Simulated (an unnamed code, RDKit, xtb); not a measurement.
# Isomers of C2H10NPSi2, a sample narrowed down, part 2 of 2

Which of a sample of isomers of C2H10NPSi2 is the most stable in the gas at 298.15 K, and what are its properties? The sample is small against all isomers, and the most stable one of this formula need not be in it.

xtb, the unnamed code and PySCF; isolated molecules.

**7. Harmonic analysis of the finalists**

The lowest few in one piece go on as finalists. In this search the thermal terms come from GFN2-xTB at its own nearest minimum. The first, c633c:

start.xyz

```xyz
16
c633c
C      1.187432     0.926224    -1.480293
C      1.951808     1.428721    -0.239638
N     -0.509670     0.568095     0.665539
P     -1.885455    -0.765360    -2.035907
Si    -0.656272     0.861183    -1.047458
Si     1.113155     0.703663     1.295406
H     -1.642049    -0.263812    -3.352652
H     -0.804850    -1.699547    -2.080158
H     -1.364944     2.142087    -1.380880
H      1.499190    -0.102425    -1.731260
H      1.386917     1.539721    -2.373866
H      1.874659     2.527125    -0.163639
H      3.027499     1.194148    -0.290572
H      1.200528     1.604228     2.488372
H      1.695836    -0.617487     1.702034
H     -1.308246     0.333766     1.244581
```

On the command line:

```bash
$ xtb start.xyz --gfn 2 --ohess tight
```

Output, shortened:

```text
* xtb version 6.7.1
[...]
          :  # basis functions                  52          :
[...]
          :  # electrons                        36          :
[...]
          :  Hamiltonian                  GFN2-xTB          :
[...]
          :  net charge                          0          :
          :  unpaired electrons                  0          :
[...]
   *** convergence criteria satisfied after 14 iterations ***
[...]
   *** GEOMETRY OPTIMIZATION CONVERGED AFTER 35 ITERATIONS ***
[...]
   *** convergence criteria satisfied after 3 iterations ***
[...]
         ::                     SUMMARY                     ::
         :::::::::::::::::::::::::::::::::::::::::::::::::::::
         :: total energy             -18.310875154260 Eh    ::
         :: gradient norm              0.000090331003 Eh/a0 ::
         :: HOMO-LUMO gap              4.530824787716 eV    ::
         ::.................................................::
         :: SCC energy               -18.517518348066 Eh    ::
         :: -> isotropic ES            0.042921070991 Eh    ::
         :: -> anisotropic ES          0.004853474804 Eh    ::
         :: -> anisotropic XC          0.003298644835 Eh    ::
         :: -> dispersion             -0.013451035841 Eh    ::
         :: repulsion energy           0.206643193806 Eh    ::
         :: add. restraining           0.000000000000 Eh    ::
         :: total charge              -0.000000000000 e     ::
         :::::::::::::::::::::::::::::::::::::::::::::::::::::
[...]
        18        2.0000           -0.3696440             -10.0585 (HOMO)
        19                         -0.2031394              -5.5277 (LUMO)
[...]
molecular dipole:
                 x           y           z       tot (Debye)
 q only:        0.350       0.319       0.507
   full:        0.620       0.309       0.092       1.776
molecular quadrupole (traceless):
[...]
          | TOTAL ENERGY              -18.310875154261 Eh   |
          | TOTAL ENTHALPY            -18.187182494307 Eh   |
          | TOTAL FREE ENERGY         -18.232297883104 Eh   |
          | GRADIENT NORM               0.000090299725 Eh/α |
[...]
```

**8. Thermal terms of the finalists**

As xtb prints them, at 298.15 K, with its own treatment of low modes:

```
label                    SMILES     spin  lowest mode (cm⁻¹)  zero-point (kcal/mol)  G − E (kcal/mol)
c633c       P[Si@@H]1CC[SiH2]N1  singlet                  59                   71.0              49.3
c257b  N[Si@@H]1CC[SiH2][P@@H]1  singlet                  38                   72.2              50.9
c784d         C=C[SiH2]N[SiH2]P  singlet                  46                   67.3              44.3
```

**9. The final energy**

Each finalist gets a single point at CCSD(T)/def2-SVP + MP2/def2-TZVPP - MP2/def2-SVP.

c633c, CCSD(T)/def2-SVP:

input.yaml

```yaml
crystal:
  periodic: [false, false, false]
  atoms:
    - {symbol: C, position_ang: [1.187432, 0.926224, -1.480293]}
    - {symbol: C, position_ang: [1.951808, 1.428721, -0.239638]}
    - {symbol: "N", position_ang: [-0.509670, 0.568095, 0.665539]}
    - {symbol: P, position_ang: [-1.885455, -0.765360, -2.035907]}
    - {symbol: Si, position_ang: [-0.656272, 0.861183, -1.047458]}
    - {symbol: Si, position_ang: [1.113155, 0.703663, 1.295406]}
    - {symbol: H, position_ang: [-1.642049, -0.263812, -3.352652]}
    - {symbol: H, position_ang: [-0.804850, -1.699547, -2.080158]}
    - {symbol: H, position_ang: [-1.364944, 2.142087, -1.380880]}
    - {symbol: H, position_ang: [1.499190, -0.102425, -1.731260]}
    - {symbol: H, position_ang: [1.386917, 1.539721, -2.373866]}
    - {symbol: H, position_ang: [1.874659, 2.527125, -0.163639]}
    - {symbol: H, position_ang: [3.027499, 1.194148, -0.290572]}
    - {symbol: H, position_ang: [1.200528, 1.604228, 2.488372]}
    - {symbol: H, position_ang: [1.695836, -0.617487, 1.702034]}
    - {symbol: H, position_ang: [-1.308246, 0.333766, 1.244581]}
basis:
  gaussian:
    orbitals: def2-SVP
correlation:
  method: ccsd_t
  frozen_orbitals: {"N": 1, H: 0, Si: 5, P: 5, C: 1}
```

On the command line:

```bash
$ dft run input.yaml --threads 4 --pin off --max-ram 7830MiB --events-out events.jsonl --progress --plain --runs-dir runs
```

Output, shortened:

```text
Warning: RAYON_NUM_THREADS=4 ignored (pool sized by the plan → 4); use --threads N
Functional definition: HF
  name "HF"
[...]
1449 factors; integrals over basis functions are off by at most 1.2e-3 eV
[...]
mean field -28688.67728154 eV, -1054.2894442128 hartree, gradient 9.8e-7 eV, S^2 0.000000; 0 other end points of the search recorded, 0 dependent functions left out
18 core orbitals not correlated: weight in the atoms' cores, before any rotation towards them, 1.000 or more for the frozen orbitals, at most 0.000 for the correlated occupied ones
reference -28688.67728154 eV, -1054.2894442128 hartree; 18, 18 occupied and 110, 110 virtual orbitals, 1449 factors
second order -20.77252175 eV of doubles, -0.00000000 eV of singles
cycle   1  -22.20115268 eV  change    -1.4e0 eV  update   1.1e-1
[...]
cycle   8  -22.97079462 eV  change   -1.3e-5 eV  update   4.2e-5
perturbative correction -0.72463978 eV, -0.0266300209 hartree
Total energy: -28712.37271595 eV, -1055.1602353659 hartree
```

It took 17 s on 4 threads of Intel Xeon Platinum 8488C (Sapphire Rapids), shared host; peak memory 1.1 GiB.

**10. c633c at MP2/def2-TZVPP**

input.yaml, as its differences from that of step 9:

```diff
@@ -5,3 +5,3 @@
     - {symbol: C, position_ang: [1.951808, 1.428721, -0.239638]}
-    - {symbol: "N", position_ang: [-0.509670, 0.568095, 0.665539]}
+    - {symbol: N, position_ang: [-0.509670, 0.568095, 0.665539]}
     - {symbol: P, position_ang: [-1.885455, -0.765360, -2.035907]}
@@ -21,5 +21,5 @@
   gaussian:
-    orbitals: def2-SVP
+    orbitals: def2-TZVPP
 correlation:
-  method: ccsd_t
+  method: mp2
   frozen_orbitals: {"N": 1, H: 0, Si: 5, P: 5, C: 1}
```

On the command line:

```bash
$ dft run input.yaml --threads 4 --pin off --max-ram 7830MiB --events-out events.jsonl --progress --plain --runs-dir runs
```

Output:

```text
Warning: RAYON_NUM_THREADS=4 ignored (pool sized by the plan → 4); use --threads N
[... 2 set-up lines as earlier in the session ...]
  exchange = exact_x
  correlation = 0
2062 factors; integrals over basis functions are off by at most 1.2e-3 eV
mean field evaluation 1: about -28695.7010 eV, gradient 4.6e1 eV
mean field evaluation 2: about -28696.1130 eV, gradient 4.6e1 eV
mean field evaluation 4: about -28701.6594 eV, gradient 5.2e0 eV
mean field evaluation 8: about -28701.7792 eV, gradient 3.7e-1 eV
mean field evaluation 16: about -28701.7800 eV, gradient 1.6e-6 eV
mean field -28701.78001527 eV, -1054.7709607960 hartree, gradient 1.6e-6 eV, S^2 0.000000; 0 other end points of the search recorded, 0 dependent functions left out
18 core orbitals not correlated: weight in the atoms' cores, before any rotation towards them, 1.000 or more for the frozen orbitals, at most 0.000 for the correlated occupied ones
reference -28701.78001527 eV, -1054.7709607960 hartree; 18, 18 occupied and 323, 323 virtual orbitals, 2062 factors
second order -25.95301538 eV of doubles, -0.00000000 eV of singles
Total energy: -28727.73303066 eV, -1055.7247165198 hartree
```

Wall time 12 s (4 threads of Intel Xeon Platinum 8488C (Sapphire Rapids), shared host); peak memory 1.3 GiB.

**11. c257b at CCSD(T)/def2-SVP**

input.yaml

```yaml
crystal:
  periodic: [false, false, false]
  atoms:
    - {symbol: C, position_ang: [-0.137447, 0.919225, -0.601461]}
    - {symbol: C, position_ang: [-1.136226, -0.110364, -0.058129]}
    - {symbol: "N", position_ang: [0.400004, 2.825070, 1.626826]}
    - {symbol: P, position_ang: [1.475270, -0.403941, 1.981610]}
    - {symbol: Si, position_ang: [1.071900, 1.494935, 0.738815]}
    - {symbol: Si, position_ang: [-0.167274, -1.472734, 0.840380]}
    - {symbol: H, position_ang: [1.025055, 3.386056, 2.196233]}
    - {symbol: H, position_ang: [-0.484410, 2.697339, 2.108082]}
    - {symbol: H, position_ang: [2.357523, 1.991216, 0.165248]}
    - {symbol: H, position_ang: [-0.636569, 1.800746, -1.038477]}
    - {symbol: H, position_ang: [0.465539, 0.470140, -1.411684]}
    - {symbol: H, position_ang: [-1.766886, -0.537243, -0.856360]}
    - {symbol: H, position_ang: [-1.826264, 0.356483, 0.667189]}
    - {symbol: H, position_ang: [0.475343, -2.372689, -0.168488]}
    - {symbol: H, position_ang: [-1.019518, -2.303608, 1.745839]}
    - {symbol: H, position_ang: [0.577934, 0.021942, 3.012345]}
basis:
  gaussian: {orbitals: def2-SVP}
correlation: {method: ccsd_t, frozen_orbitals: {"N": 1, H: 0, Si: 5, P: 5, C: 1}}
```

On the command line:

```bash
$ dft run input.yaml --threads 4 --pin off --max-ram 7830MiB --events-out events.jsonl --progress --plain --runs-dir runs
```

Output, shortened:

```text
Warning: RAYON_NUM_THREADS=4 ignored (pool sized by the plan → 4); use --threads N
[... 2 set-up lines as earlier in the session ...]
[...]
1448 factors; integrals over basis functions are off by at most 1.2e-3 eV
[...]
mean field -28688.25545845 eV, -1054.2739425001 hartree, gradient 2.7e-6 eV, S^2 0.000000; 0 other end points of the search recorded, 0 dependent functions left out
18 core orbitals not correlated: weight in the atoms' cores, before any rotation towards them, 1.000 or more for the frozen orbitals, at most 0.000 for the correlated occupied ones
reference -28688.25545845 eV, -1054.2739425001 hartree; 18, 18 occupied and 110, 110 virtual orbitals, 1448 factors
second order -20.90836823 eV of doubles, -0.00000000 eV of singles
cycle   1  -22.31947589 eV  change    -1.4e0 eV  update   1.1e-1
[...]
cycle   9  -23.06463391 eV  change   -4.1e-6 eV  update   2.0e-5
perturbative correction -0.74812413 eV, -0.0274930548 hartree
Total energy: -28712.06821649 eV, -1055.1490452172 hartree
```

It took 18 s on 4 threads of Intel Xeon Platinum 8488C (Sapphire Rapids), shared host; peak memory 1.1 GiB.

**12. Free energies and the winner**

Energies in kcal/mol from c633c; G adds the thermal terms to the CCSD(T)/def2-SVP + MP2/def2-TZVPP - MP2/def2-SVP energy. The columns left of the relaxed level are at the tight-binding geometries.

```
label                    SMILES     spin  GFN2-xTB  HF/STO-3G  r2SCAN-D4/def2-SVP  PBE0-D3(BJ)/def2-SVP  HF/def2-SVP  MP2/def2-SVP  CCSD(T)/def2-SVP + MP2/def2-TZVPP - MP2/def2-SVP     G  share at equilibrium     T1
c633c       P[Si@@H]1CC[SiH2]N1  singlet       0.0        0.0                 0.0                   0.0          0.0           0.0                                               0.0   0.0               100.0 %  0.011
c257b  N[Si@@H]1CC[SiH2][P@@H]1  singlet      15.5        6.0                 3.5                   3.3          9.7           6.6                                               6.6   8.1               < 0.1 %  0.011
c784d         C=C[SiH2]N[SiH2]P  singlet      22.7       52.3                29.6                  30.1         20.6          27.1                                              24.8  19.8               < 0.1 %  0.012
```

Lowest found: c633c, `P[Si@@H]1CC[SiH2]N1`, a singlet. Bond lengths: C1–C2 1.541 Å, C1–Si5 1.895 Å, N3–Si5 1.744 Å, P4–Si5 2.266 Å, C2–Si6 1.894 Å, N3–Si6 1.746 Å, P4–H7 1.430 Å, P4–H8 1.429 Å, Si5–H9 1.501 Å, C1–H10 1.104 Å, C1–H11 1.102 Å, C2–H12 1.104 Å, C2–H13 1.102 Å, Si6–H14 1.497 Å, Si6–H15 1.500 Å, N3–H16 1.014 Å. Some angles: C1–C2–Si6 107.9°, C2–C1–Si5 108.0°, C1–Si5–N3 98.5°, C1–Si5–P4 116.9°, N3–Si5–P4 110.7°, Si5–N3–Si6 114.8°, C2–Si6–N3 98.6°, C1–C2–H12 110.2°, C1–C2–H13 112.2°, Si6–C2–H12 107.1°.

```xyz
16

C     1.1874    0.9262   -1.4803
C     1.9518    1.4287   -0.2396
N    -0.5097    0.5681    0.6655
P    -1.8855   -0.7654   -2.0359
Si   -0.6563    0.8612   -1.0475
Si    1.1132    0.7037    1.2954
H    -1.6420   -0.2638   -3.3527
H    -0.8048   -1.6995   -2.0802
H    -1.3649    2.1421   -1.3809
H     1.4992   -0.1024   -1.7313
H     1.3869    1.5397   -2.3739
H     1.8747    2.5271   -0.1636
H     3.0275    1.1941   -0.2906
H     1.2005    1.6042    2.4884
H     1.6958   -0.6175    1.7020
H    -1.3082    0.3338    1.2446
```

**13. Summary of results**

What follows sums up all 2 parts.

| quantity | value |
| --- | --- |
| lowest structure found | P[Si@@H]1CC[SiH2]N1, singlet |
| next finalist | N[Si@@H]1CC[SiH2][P@@H]1, singlet, 8.1 kcal/mol higher in G |
| share at equilibrium, among the finalists | 100.0 % |
| funnel | 16 starts, 15 minima at GFN2-xTB, 10 screening runs (2 of them triplets), 3 relaxed, 3 ranked |

**Reading.** The lowest structure found is `P[Si@@H]1CC[SiH2]N1`. Among the finalists first place is clear (8.1 kcal/mol); structures outside the list aren't covered. GFN2-xTB, HF/STO-3G, r2SCAN-D4/def2-SVP, PBE0-D3(BJ)/def2-SVP, HF/def2-SVP and MP2/def2-SVP already put its bonding pattern lowest among the structures in one piece. 4 minima inside the window were never screened. The search is not exhaustive (a finite list of starts, one conformer a finalist), so a lower isomer can't be ruled out. Only 5 drawn patterns were tried, so whole families of isomers are missing, and the result ranks this sample alone.
